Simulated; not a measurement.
# ZrSb3: which structure is lowest, part 2 of 3

Aim: relax 2 candidate structures of ZrSb3 by the same steps and rank them by energy.

DFT PBE, scalar-relativistic, plane waves, PAW.

## (7) Quick check of gap, pressure and forces (candidate B)

input.yaml reads:

```yaml
crystal:
  lattice:
    - [6.6296790225, 0.0, 0.0]
    - [-3.3148395112, 5.7414704524, 0.0]
    - [0.0, 0.0, 5.3213403241]
  atoms:
    - { symbol: Zr, position: [0.3333333333, 0.6666666667, 0.25] }
    - { symbol: Zr, position: [0.6666666667, 0.3333333333, 0.75] }
    - { symbol: Sb, position: [0.833, 0.666, 0.25] }
    - { symbol: Sb, position: [0.167, 0.833, 0.75] }
    - { symbol: Sb, position: [0.334, 0.167, 0.25] }
    - { symbol: Sb, position: [0.167, 0.334, 0.75] }
    - { symbol: Sb, position: [0.833, 0.167, 0.25] }
    - { symbol: Sb, position: [0.666, 0.833, 0.75] }
basis:
  ecutwfc: 420
kpoints:
  mp_grid: { grid: [3, 3, 4] }
hamiltonian:
  xc: pbe
scf:
  occupations: { method: gaussian, width: 0.1 }
  lower_state_search: "off"
output:
  forces: true
  stress: true
  eigenvalues: true
```

Command:

```console
$ dft run input.yaml --threads 1 --pin off --max-ram 2560MiB --backend cpu --events-out ev --progress --plain --runs-dir out
```

What it wrote, shortened:

```text
[...]
SCF converged after 7 iterations
Free energy (F): -47274.212407 eV
[...]
E sigma→0 (E₀):  -47274.192795 eV
Entropy (-TS):   -0.039223 eV (-4.903 meV/atom)
Fermi energy:    12.768580 eV
[...]
--- Forces (eV/Å), atoms counted from 1 ---
  atom   1  Zr     0.00000000    -0.00000000     0.00000000
  atom   2  Zr    -0.00000000     0.00000000    -0.00000000
  atom   3  Sb    -0.00000000    -1.16843323     0.00000000
[...]
  atom   5  Sb     1.01189286     0.58421662     0.00000000
  atom   6  Sb     0.00000000     1.16843323    -0.00000000
  atom   7  Sb    -1.01189286     0.58421662     0.00000000
  atom   8  Sb    -1.01189286    -0.58421662    -0.00000000
[...]
--- Stress (GPa, compression-positive) ---
       -1.131835       0.000000       0.000000
       -0.000000      -1.131835      -0.000000
        0.000000      -0.000000       2.350081
  P = ⅓ Tr σ = 0.0288 GPa (0.288 kbar)
--- Band table (eV; the first three rows and the last of 9) ---
[...]
```

Run time: 8.4 s. Hardware: 1 thread of Arm Neoverse V2, shared host; peak memory 0.47 GiB.

From the probe: pressure 0.0 GPa, largest force 1.17 eV/Å, gap on this mesh none (metal). Stress or forces are large, so a loose relaxation on a coarse mesh comes first.

## (8) Coarse relaxation (candidate B)

Changes to input.yaml since step 7:

```diff
@@ -27 +27,6 @@
   eigenvalues: true
+relax:
+  adjacent_minimum: "off"
+  f_tol: 0.04
+  max_steps: 70
+  cell: { stress_tol: 0.4 }
```

Command:

```console
$ dft run input.yaml --threads 1 --pin off --max-ram 2560MiB --backend cpu --events-out ev --progress --plain --runs-dir out
```

What it wrote:

```text
Warning: RAYON_NUM_THREADS=1 ignored (pool sized by the plan → 1); use --threads N
[... 9 set-up lines as earlier in the session ...]
Crystal: 8 atoms, lattice volume = 202.552 Å³
Basis set: ecut = 420 eV, 3905 PW (Γ), exchange–correlation on 90×90×72 points (8 copies of the dense FFT grid, shifted against one another)
Bands: 69, of which v1, the nominal top of the filled ones, is band 57 counted from 1 (56 counted from 0)
Symmetry: 24 space group operations
Space group: P63/mmc (ITA 194), of the structure as read, at distance tolerance 5.9e-5 Å
k-points: 9 of 36
[... 8 set-up lines as earlier in the session ...]
SCF iter   1: F=—  HF=-47274.227342 eV  |F-HF|=—  |Δ(HF+E_count)|=         —  Δρ=4.07e-3  dr2=9.26e-2  ethr=1.77e-3  ⟨swp⟩=6.3  Hψ=2420  notcnv=0
preconditioner: auto → Kerker (q_TF=auto, 2.479 Å⁻¹)  [metal: Δε(μ)=0.062 eV  Ē_g=6.393 eV  σ=0.100 eV  W_gap=0.32  n_scr=46 (ndim 8)  ℏωp=16.1 eV  f_vac=0.000  D(μ)=7.24/eV (n_scr^D=58)]
SCF iter   2: F=—  HF=-47274.215989 eV  |F-HF|=—  |Δ(HF+E_count)|=   1.14e-2  Δρ=2.46e-3  dr2=3.11e-2  ethr=8.12e-5  ⟨swp⟩=1.1  Hψ=723  notcnv=0
SCF iter   3: F=—  HF=-47274.212739 eV  |F-HF|=—  |Δ(HF+E_count)|=   3.25e-3  Δρ=6.18e-4  dr2=7.56e-4  ethr=2.73e-5  ⟨swp⟩=2.0  Hψ=687  notcnv=0
SCF iter   4: F=—  HF=-47274.212485 eV  |F-HF|=—  |Δ(HF+E_count)|=   2.54e-4  Δρ=2.70e-4  dr2=2.05e-4  ethr=6.63e-7  ⟨swp⟩=2.0  Hψ=1074  notcnv=0
SCF iter   5: F=—  HF=-47274.212454 eV  |F-HF|=—  |Δ(HF+E_count)|=   3.13e-5  Δρ=1.17e-4  dr2=2.28e-5  ethr=1.80e-7  ⟨swp⟩=2.0  Hψ=1087  notcnv=0
SCF iter   6: F=—  HF=-47274.212407 eV  |F-HF|=—  |Δ(HF+E_count)|=   4.70e-5  Δρ=2.16e-5  dr2=6.62e-7  ethr=2.00e-8  ⟨swp⟩=2.0  Hψ=1079  notcnv=0
SCF iter   7: F=-47274.212407 eV  HF=-47274.212407 eV  |F-HF|=1.65e-8  |Δ(HF+E_count)|=   2.37e-7  Δρ=3.52e-6  dr2=2.50e-8  ethr=8.77e-11  ⟨swp⟩=10.0  Hψ=2710  notcnv=0
SCF 1 converged in 7 iterations: F = -47274.212407 eV  dr2 = 2.50e-8
relax step   1: F+E_penalty+E_count = -47274.21240652 eV  Δ(F+E_penalty+E_count) = +0.000e0 eV  max|allowed force component| = 1.168e0 eV/Å  Δτ_max = 0.0000 Å  P = +0.029 GPa  Ω = 202.552 Å³  (7 SCF iters, dr2 threshold 1.00e-7 eV, accepted)
Crystal: 8 atoms, lattice volume = 202.653 Å³
Basis set: ecut = 420 eV, 3895 PW (Γ), exchange–correlation on 90×90×72 points (8 copies of the dense FFT grid, shifted against one another)
[... 2 set-up lines as earlier in the session ...]
iter 1 solved again at ethr=3.26e-4 eV; its pass at ethr=3.10e-3 eV (dr2=3.72e-1 eV) is discarded
SCF iter   1: F=—  HF=-47274.789097 eV  |F-HF|=—  |Δ(HF+E_count)|=         —  Δρ=9.52e-3  dr2=3.51e-1  ethr=3.26e-4  ⟨swp⟩=1.0  Hψ=3578  notcnv=0
preconditioner: auto → Resta (q_TF=auto, 2.479 Å⁻¹)  ε∞=7.0  [insulator: Δε(μ)=0.097 eV  Ē_g=6.550 eV  σ=0.100 eV  W_gap=0.50  n_scr=46 (ndim 8)  ℏωp=16.1 eV  f_vac=0.000  D(μ)=6.77/eV (n_scr^D=46)  ε∞_Penn≈7.0]
SCF iter   2: F=—  HF=-47274.748775 eV  |F-HF|=—  |Δ(HF+E_count)|=   4.03e-2  Δρ=5.06e-3  dr2=8.73e-2  ethr=3.08e-4  ⟨swp⟩=1.7  Hψ=640  notcnv=0
preconditioner: auto → Kerker (q_TF=auto, 2.479 Å⁻¹)  [metal: Δε(μ)=0.076 eV  Ē_g=6.587 eV  σ=0.100 eV  W_gap=0.39  n_scr=46 (ndim 8)  ℏωp=16.1 eV  f_vac=0.000  D(μ)=6.66/eV (n_scr^D=46)]
SCF iter   3: F=—  HF=-47274.736804 eV  |F-HF|=—  |Δ(HF+E_count)|=   1.20e-2  Δρ=6.16e-4  dr2=9.30e-4  ethr=7.66e-5  ⟨swp⟩=2.0  Hψ=695  notcnv=0
SCF iter   4: F=—  HF=-47274.736995 eV  |F-HF|=—  |Δ(HF+E_count)|=   1.91e-4  Δρ=1.83e-4  dr2=2.01e-4  ethr=8.16e-7  ⟨swp⟩=2.1  Hψ=825  notcnv=0
SCF iter   5: F=—  HF=-47274.736993 eV  |F-HF|=—  |Δ(HF+E_count)|=   2.55e-6  Δρ=6.68e-5  dr2=1.98e-5  ethr=1.77e-7  ⟨swp⟩=2.2  Hψ=861  notcnv=0
SCF iter   6: F=—  HF=-47274.736992 eV  |F-HF|=—  |Δ(HF+E_count)|=   1.21e-6  Δρ=1.90e-5  dr2=1.14e-6  ethr=1.74e-8  ⟨swp⟩=2.1  Hψ=839  notcnv=0
SCF iter   7: F=-47274.736992 eV  HF=-47274.736992 eV  |F-HF|=8.08e-9  |Δ(HF+E_count)|=   3.60e-7  Δρ=6.07e-6  dr2=1.33e-7  ethr=7.02e-10  ⟨swp⟩=7.3  Hψ=2384  notcnv=0
SCF 2 converged in 7 iterations: F = -47274.736992 eV  dr2 = 1.33e-7
relax step   2: F+E_penalty+E_count = -47274.73699205 eV  Δ(F+E_penalty+E_count) = -5.246e-1 eV  max|allowed force component| = 4.456e-1 eV/Å  Δτ_max = 0.1950 Å  P = +1.949 GPa  Ω = 202.653 Å³  energy of the carried Pulay correction = -2.171e-5 eV  (7 SCF iters, dr2 threshold 8.00e-7 eV, accepted)
Crystal: 8 atoms, lattice volume = 210.472 Å³
Basis set: ecut = 420 eV, 4135 PW (Γ), exchange–correlation on 90×90×72 points (8 copies of the dense FFT grid, shifted against one another)
iter 1 solved again at ethr=2.12e-4 eV; its pass at ethr=3.10e-3 eV (dr2=2.41e-1 eV) is discarded
SCF iter   1: F=—  HF=-47274.807003 eV  |F-HF|=—  |Δ(HF+E_count)|=         —  Δρ=5.65e-3  dr2=2.42e-1  ethr=2.12e-4  ⟨swp⟩=1.1  Hψ=3202  notcnv=0
preconditioner: auto → Kerker (q_TF=auto, 2.463 Å⁻¹)  [metal: Δε(μ)=0.057 eV  Ē_g=6.437 eV  σ=0.100 eV  W_gap=0.31  n_scr=58 (ndim 8)  ℏωp=15.8 eV  f_vac=0.000  D(μ)=7.61/eV (n_scr^D=70)]
SCF iter   2: F=—  HF=-47274.785019 eV  |F-HF|=—  |Δ(HF+E_count)|=   2.20e-2  Δρ=3.09e-3  dr2=7.63e-2  ethr=2.12e-4  ⟨swp⟩=1.1  Hψ=622  notcnv=0
SCF iter   3: F=—  HF=-47274.775239 eV  |F-HF|=—  |Δ(HF+E_count)|=   9.78e-3  Δρ=4.57e-4  dr2=1.13e-3  ethr=6.69e-5  ⟨swp⟩=2.0  Hψ=669  notcnv=0
SCF iter   4: F=—  HF=-47274.775229 eV  |F-HF|=—  |Δ(HF+E_count)|=   1.00e-5  Δρ=1.75e-4  dr2=1.53e-4  ethr=9.88e-7  ⟨swp⟩=2.0  Hψ=761  notcnv=0
SCF iter   5: F=—  HF=-47274.775218 eV  |F-HF|=—  |Δ(HF+E_count)|=   1.07e-5  Δρ=5.64e-5  dr2=1.65e-5  ethr=1.34e-7  ⟨swp⟩=2.8  Hψ=1085  notcnv=0
SCF iter   6: F=—  HF=-47274.775220 eV  |F-HF|=—  |Δ(HF+E_count)|=   1.62e-6  Δρ=1.78e-5  dr2=1.22e-6  ethr=1.45e-8  ⟨swp⟩=2.0  Hψ=765  notcnv=0
SCF iter   7: F=-47274.775220 eV  HF=-47274.775220 eV  |F-HF|=2.54e-8  |Δ(HF+E_count)|=   1.79e-7  Δρ=3.85e-6  dr2=6.10e-8  ethr=7.02e-10  ⟨swp⟩=7.3  Hψ=2351  notcnv=0
SCF 3 converged in 7 iterations: F = -47274.775220 eV  dr2 = 6.10e-8
relax step   3: F+E_penalty+E_count = -47274.77522009 eV  Δ(F+E_penalty+E_count) = -3.823e-2 eV  max|allowed force component| = 8.284e-2 eV/Å  Δτ_max = 0.0439 Å  P = -1.789 GPa  Ω = 210.472 Å³  energy of the carried Pulay correction = -1.671e-3 eV  (7 SCF iters, dr2 threshold 8.00e-7 eV, accepted)
Crystal: 8 atoms, lattice volume = 205.784 Å³
Basis set: ecut = 420 eV, 4003 PW (Γ), exchange–correlation on 90×90×72 points (8 copies of the dense FFT grid, shifted against one another)
iter 1 solved again at ethr=3.60e-5 eV; its pass at ethr=3.10e-3 eV (dr2=4.11e-2 eV) is discarded
SCF iter   1: F=—  HF=-47274.812571 eV  |F-HF|=—  |Δ(HF+E_count)|=         —  Δρ=2.18e-3  dr2=4.14e-2  ethr=3.60e-5  ⟨swp⟩=1.1  Hψ=2884  notcnv=0
preconditioner: auto → Resta (q_TF=auto, 2.473 Å⁻¹)  ε∞=7.1  [insulator: Δε(μ)=0.141 eV  Ē_g=6.486 eV  σ=0.100 eV  W_gap=0.53  n_scr=46 (ndim 8)  ℏωp=16.0 eV  f_vac=0.000  D(μ)=8.40/eV (n_scr^D=70)  ε∞_Penn≈7.1]
SCF iter   2: F=—  HF=-47274.807905 eV  |F-HF|=—  |Δ(HF+E_count)|=   4.67e-3  Δρ=9.65e-4  dr2=7.73e-3  ethr=3.60e-5  ⟨swp⟩=1.7  Hψ=637  notcnv=0
SCF iter   3: F=—  HF=-47274.806889 eV  |F-HF|=—  |Δ(HF+E_count)|=   1.02e-3  Δρ=1.37e-4  dr2=3.45e-5  ethr=6.78e-6  ⟨swp⟩=2.0  Hψ=697  notcnv=0
SCF iter   4: F=—  HF=-47274.806906 eV  |F-HF|=—  |Δ(HF+E_count)|=   1.63e-5  Δρ=3.80e-5  dr2=3.10e-6  ethr=3.03e-8  ⟨swp⟩=2.0  Hψ=798  notcnv=0
iter 5 did not close the SCF: its close was put off for the readings that it lacked (scf_convergence_deferred on its scf_iter line)
SCF iter   5: F=-47274.806908 eV  HF=-47274.806908 eV  |F-HF|=3.28e-8  |Δ(HF+E_count)|=   2.04e-6  Δρ=9.38e-6  dr2=3.54e-7  ethr=2.72e-9  ⟨swp⟩=3.0  Hψ=1137  notcnv=0
SCF iter   6: F=-47274.806908 eV  HF=-47274.806908 eV  |F-HF|=8.11e-9  |Δ(HF+E_count)|=   9.99e-8  Δρ=2.68e-6  dr2=2.61e-8  ethr=3.10e-10  ⟨swp⟩=3.4  Hψ=2548  notcnv=0
SCF 4 converged in 6 iterations: F = -47274.806908 eV  dr2 = 2.61e-8
relax step   4: F+E_penalty+E_count = -47274.80690777 eV  Δ(F+E_penalty+E_count) = -3.169e-2 eV  max|allowed force component| = 1.767e-2 eV/Å  Δτ_max = 0.0005 Å  P = -0.248 GPa  Ω = 205.784 Å³  energy of the carried Pulay correction = -6.899e-4 eV  (6 SCF iters, dr2 threshold 8.00e-7 eV, accepted)
Basis set: ecut = 420 eV, 4003 PW (Γ), exchange–correlation on 90×90×80 points (8 copies of the dense FFT grid, shifted against one another)
[... 1 set-up line as earlier in the session ...]
iter 1 solved again at ethr=2.62e-7 eV; its pass at ethr=3.10e-3 eV (dr2=2.99e-4 eV) is discarded
SCF iter   1: F=—  HF=-47274.807593 eV  |F-HF|=—  |Δ(HF+E_count)|=         —  Δρ=2.46e-5  dr2=1.48e-7  ethr=2.62e-7  ⟨swp⟩=3.2  Hψ=4069  notcnv=0
eigensolver tolerance schedule: the retry pair's looser diagonalisation over-reported the residual by 2015.24 of it (diagonalisation noise at 0.21 of the residual, at the tolerance the schedule requests for it); recorded, not acted on — ethr = c·dr2/N_el stays at c = 1.0e-1
preconditioner: auto → Resta (q_TF=auto, 2.473 Å⁻¹)  ε∞=7.0  [insulator: Δε(μ)=0.140 eV  Ē_g=6.509 eV  σ=0.100 eV  W_gap=0.52  n_scr=46 (ndim 8)  ℏωp=16.0 eV  f_vac=0.000  D(μ)=8.29/eV (n_scr^D=70)  ε∞_Penn≈7.0]
SCF iter   2: F=—  HF=-47274.807496 eV  |F-HF|=—  |Δ(HF+E_count)|=   9.66e-5  Δρ=1.27e-5  dr2=3.92e-8  ethr=1.30e-10  ⟨swp⟩=2.9  Hψ=1101  notcnv=0
iter 3 did not close the SCF: its close was put off for the readings that it lacked (scf_convergence_deferred on its scf_iter line)
SCF iter   3: F=-47274.807497 eV  HF=-47274.807497 eV  |F-HF|=7.93e-10  |Δ(HF+E_count)|=   3.86e-7  Δρ=8.33e-7  dr2=1.05e-9  ethr=3.44e-11  ⟨swp⟩=2.2  Hψ=1080  notcnv=0
iter 4 did not close the SCF: its close was put off for the readings that it lacked (scf_convergence_deferred on its scf_iter line)
SCF iter   4: F=-47274.807497 eV  HF=-47274.807497 eV  |F-HF|=1.02e-10  |Δ(HF+E_count)|=  8.66e-10  Δρ=2.37e-7  dr2=1.47e-10  ethr=1.00e-12  ⟨swp⟩=2.0  Hψ=775  notcnv=0
iter 5 did not close the SCF: its close was put off for the readings that it lacked (scf_convergence_deferred on its scf_iter line)
SCF iter   5: F=-47274.807497 eV  HF=-47274.807497 eV  |F-HF|=1.46e-11  |Δ(HF+E_count)|=  8.73e-11  Δρ=6.71e-8  dr2=1.07e-11  ethr=1.00e-12  ⟨swp⟩=1.4  Hψ=625  notcnv=0
iter 6 did not close the SCF: its close was put off for the readings that it lacked (scf_convergence_deferred on its scf_iter line)
SCF iter   6: F=-47274.807497 eV  HF=-47274.807497 eV  |F-HF|=2.91e-11  |Δ(HF+E_count)|=  2.91e-11  Δρ=1.13e-8  dr2=3.13e-13  ethr=1.00e-12  ⟨swp⟩=1.0  Hψ=621  notcnv=0
SCF iter   7: F=-47274.807497 eV  HF=-47274.807497 eV  |F-HF|=0.00e0  |Δ(HF+E_count)|=    0.00e0  Δρ=3.97e-9  dr2=4.93e-14  ethr=1.00e-12  ⟨swp⟩=1.3  Hψ=1283  notcnv=0
SCF 5 converged in 7 iterations: F = -47274.807497 eV  dr2 = 4.93e-14
relax step   5: F+E_penalty+E_count = -47274.80749666 eV  Δ(F+E_penalty+E_count) = -5.889e-4 eV  max|allowed force component| = 1.766e-2 eV/Å  Δτ_max = 0.0000 Å  P = -0.251 GPa  Ω = 205.784 Å³  stress off target by 3.40e-1 GPa  SCF on the basis re-selected at this cell (its energy is not comparable with the rows above)  (7 SCF iters)
basis re-selected at this cell: Δ(F+E_penalty+E_count) = -5.889e-4 eV, ΔP = -0.002 GPa vs the last step (what re-selecting the basis moved, of the pressure what is left beyond the Pulay correction that the steps carried, after the strain that the cell walked since its last selection, with what the two solves' SCF thresholds leave and, on support functions, any second-order correction that the steps lacked; it is no measure of the basis error at this ecutwfc). The dense FFT grid was sized anew with the basis: this SCF ran on 45×45×40 points, the steps before it on 45×45×36, so part of this shift can come from that change (see relax.cell in the input reference). This SCF's stress stands 3.40e-1 GPa from its target on what of the cell is left free (relax.cell.stress_tol is 4.00e-1 GPa) and its largest allowed force component is 1.77e-2 eV/Å (relax.f_tol is 4.00e-2 eV/Å): within both
SCF converged after 7 iterations
Free energy (F): -47274.807497 eV
Harris-Foulkes:  -47274.807497 eV  (|F-HF|=0.00e0)
Internal energy: -47274.766028 eV  (E = F + TS)
E sigma→0 (E₀):  -47274.786762 eV
Entropy (-TS):   -0.041469 eV (-5.184 meV/atom)
Fermi energy:    12.535253 eV
--- Per-component energies (eV) ---
  E_band       = -1030.035490
  E_kinetic    = 1906.646536
  E_local      = -9961.395111  (includes V_loc(G=0)·N_el)
  E_nonlocal   = 2334.617611
  E_hartree    = 4389.021252
  E_xc         = -1154.876181
  E_vxc        = -960.766736  (∫ρ·V_xc dr)
  E_paw        = -33360.221652  (= ΣΔE_a)
  E_vpaw       = -3127.180332  (= ΣTr[D̂ρ^β])
  E_aug_tail   = 0.000040  (compensation charges beyond the density's cutoff)
  E_ewald      = -11428.558523
  E_smearing   = -0.041469  (= −TS)
  E_closure    = -0.000000  (closes the sum)
  Σ components = -47274.807497   (vs F -47274.807497, Δ=0.00e0)
--- Forces (eV/Å), atoms counted from 1 ---
  atom   1  Zr    -0.00000000    -0.00000000     0.00000000
  atom   2  Zr     0.00000000     0.00000000     0.00000000
  atom   3  Sb     0.00000000     0.01765544     0.00000000
  atom   4  Sb    -0.01529006     0.00882772     0.00000000
  atom   5  Sb    -0.01529006    -0.00882772    -0.00000000
  atom   6  Sb    -0.00000000    -0.01765544    -0.00000000
  atom   7  Sb     0.01529006    -0.00882772    -0.00000000
  atom   8  Sb     0.01529006     0.00882772     0.00000000
  max |Σ_I F_I| component: 2.08e-17 eV/Å
--- Stress (GPa, compression-positive) ---
       -0.339682      -0.000000       0.000000
        0.000000      -0.339682      -0.000000
        0.000000      -0.000000      -0.072511
  P = ⅓ Tr σ = -0.2506 GPa (-2.506 kbar)
--- Band table (eV; the first three rows and the last of 9) ---
  k-point 0: bands = ["-37.2401", "-37.2394", "-16.6561", "-16.6349", "-16.6243", "-16.6243", "-16.6140", "-16.6086", "-16.6086", "-16.5784", "-16.5568", "-16.5568", "-16.5330", "-16.5315", "-16.5315", "-16.5298", "-16.5298", "-16.5253", "-16.5253", "-16.5248", "-16.5248", "-16.5217", "-16.5200", "-16.5002", "-16.5002", "-16.4867", "-16.4867", "-16.4804", "-16.4804", "-16.4785", "-16.4717", "-16.4556", "-15.2976", "-15.2976", "-15.2877", "-15.2877", "-15.1543", "-15.1443", "0.0502", "2.3611", "3.4653", "3.4653", "4.4885", "4.4885", "6.6932", "7.5443", "8.5364", "9.5210", "9.5210", "9.9798", "9.9798", "10.0523", "10.0523", "10.4430", "10.4430", "12.6075", "12.7602", "12.7602", "12.7775", "13.1933", "13.3708", "13.8583", "13.8583", "14.7927", "14.7927", "15.1065", "15.5044", "15.5722", "15.5722"]
  k-point 1: bands = ["-37.2400", "-37.2395", "-16.6531", "-16.6382", "-16.6223", "-16.6223", "-16.6113", "-16.6113", "-16.6037", "-16.5811", "-16.5561", "-16.5561", "-16.5407", "-16.5407", "-16.5330", "-16.5290", "-16.5290", "-16.5254", "-16.5254", "-16.5212", "-16.5176", "-16.5176", "-16.5129", "-16.4953", "-16.4953", "-16.4932", "-16.4932", "-16.4799", "-16.4768", "-16.4768", "-16.4719", "-16.4630", "-15.2964", "-15.2964", "-15.2893", "-15.2893", "-15.1585", "-15.1516", "0.3400", "1.9858", "3.6363", "3.6363", "4.3861", "4.3861", "6.9324", "7.0813", "8.4103", "8.4103", "8.7824", "8.7824", "9.5120", "11.0214", "11.6568", "11.6568", "12.1880", "12.1880", "12.8534", "12.8534", "12.9049", "13.1337", "13.5185", "13.7237", "13.7237", "14.1264", "14.8730", "14.8730", "14.8997", "14.8997", "15.7341"]
  k-point 2: bands = ["-37.2397", "-37.2397", "-16.6456", "-16.6456", "-16.6172", "-16.6172", "-16.6172", "-16.6172", "-16.5883", "-16.5883", "-16.5509", "-16.5509", "-16.5509", "-16.5509", "-16.5282", "-16.5282", "-16.5271", "-16.5271", "-16.5271", "-16.5271", "-16.5074", "-16.5074", "-16.5074", "-16.5074", "-16.4927", "-16.4927", "-16.4809", "-16.4809", "-16.4809", "-16.4809", "-16.4712", "-16.4712", "-15.2930", "-15.2930", "-15.2930", "-15.2930", "-15.1609", "-15.1609", "1.1096", "1.1096", "4.0429", "4.0429", "4.0429", "4.0429", "7.1959", "7.1959", "8.0969", "8.0969", "8.0969", "8.0969", "9.7548", "9.7548", "13.0438", "13.0438", "13.0438", "13.0438", "13.1717", "13.1717", "13.3692", "13.3692", "13.3692", "13.3692", "14.4429", "14.4429", "14.7864", "14.7864", "14.7864", "14.7864", "15.6183"]
  k-point 8: bands = ["-37.2397", "-37.2397", "-16.6344", "-16.6344", "-16.6087", "-16.6087", "-16.6005", "-16.6005", "-16.5767", "-16.5767", "-16.5558", "-16.5558", "-16.5477", "-16.5477", "-16.5391", "-16.5391", "-16.5371", "-16.5371", "-16.5356", "-16.5356", "-16.5093", "-16.5093", "-16.5015", "-16.5015", "-16.4972", "-16.4972", "-16.4965", "-16.4965", "-16.4917", "-16.4917", "-16.4746", "-16.4746", "-15.2866", "-15.2866", "-15.2864", "-15.2864", "-15.1590", "-15.1590", "1.7378", "1.7378", "2.8136", "2.8136", "3.6648", "3.6648", "8.1213", "8.1213", "8.7616", "8.7616", "8.8743", "8.8743", "10.9527", "10.9527", "11.2480", "11.2480", "12.0103", "12.0103", "12.3851", "12.3851", "12.4053", "12.4053", "13.6013", "13.6013", "14.2450", "14.2450", "14.6292", "14.6292", "15.5735", "15.5735", "15.9123"]
--- Relaxed structure (4 steps of the walk, 4 accepted, 1 SCFs on fresh bases) ---
  F+E_penalty+E_count = -47274.80749666 eV   max|allowed force component| = 1.766e-2 eV/Å   (the final SCF, on the basis selected at the relaxed cell)
  cell:  # Å, volume = 205.7845 Å³
    - [6.602929065214357, -2.875120890099845e-11, -1.304483773550394e-33]
    - [-3.30146453258228, 5.718304309876645, 1.2170999301286621e-33]
    - [-1.0470495000990678e-33, 5.235247500495339e-34, 5.450152595637941]
  atoms:
    - { symbol: Zr, position: [0.33333333333333337, 0.6666666666666667, 0.25] }
    - { symbol: Zr, position: [0.6666666666666667, 0.33333333333333337, 0.7500000000000001] }
    - { symbol: Sb, position: [0.8198011323825418, 0.6396022647650836, 0.25] }
    - { symbol: Sb, position: [0.18019886761745824, 0.8198011323825415, 0.7500000000000001] }
    - { symbol: Sb, position: [0.3603977352349164, 0.18019886761745818, 0.25] }
    - { symbol: Sb, position: [0.18019886761745824, 0.3603977352349164, 0.7500000000000001] }
    - { symbol: Sb, position: [0.8198011323825418, 0.1801988676174582, 0.25] }
    - { symbol: Sb, position: [0.6396022647650838, 0.8198011323825419, 0.7500000000000001] }
```

Run time: 47 s. Hardware: 1 thread of Arm Neoverse V2, shared host; peak memory 0.5 GiB.

The steps of the relaxation:

```
step  energy from step 1 (eV/cell)  largest force component (eV/Å)  pressure (GPa)  volume (Å³)
   1                        0.0000                          1.1684            0.03       202.55
   2                       -0.5246                          0.4456            1.95       202.65
   3                       -0.5628                          0.0828           -1.79       210.47
   4                       -0.5945                          0.0177           -0.25       205.78
   5                       -0.5951                          0.0177           -0.25       205.78
```

Step 1 is the start. Step 5 repeats the geometry before it on a plane-wave basis chosen anew for that cell, so its energy need not be comparable with the rows above.

|  | before | after | change |
| --- | --- | --- | --- |
| a (Å) | 6.630 | 6.603 | -0.4 % |
| b (Å) | 6.630 | 6.603 | -0.4 % |
| c (Å) | 5.321 | 5.450 | +2.4 % |
| volume (Å³/atom) | 25.32 | 25.72 | +1.6 % |
| shortest distance (Å) | 3.275 | 3.033 | -7.4 % |
| space group (0.01 Å) | P6_3/mmc | P6_3/mmc | same |

Forces and stress were held to the start's 24 operations: a distortion of lower symmetry was not tested.

(Part 2 of 3 ends here.)
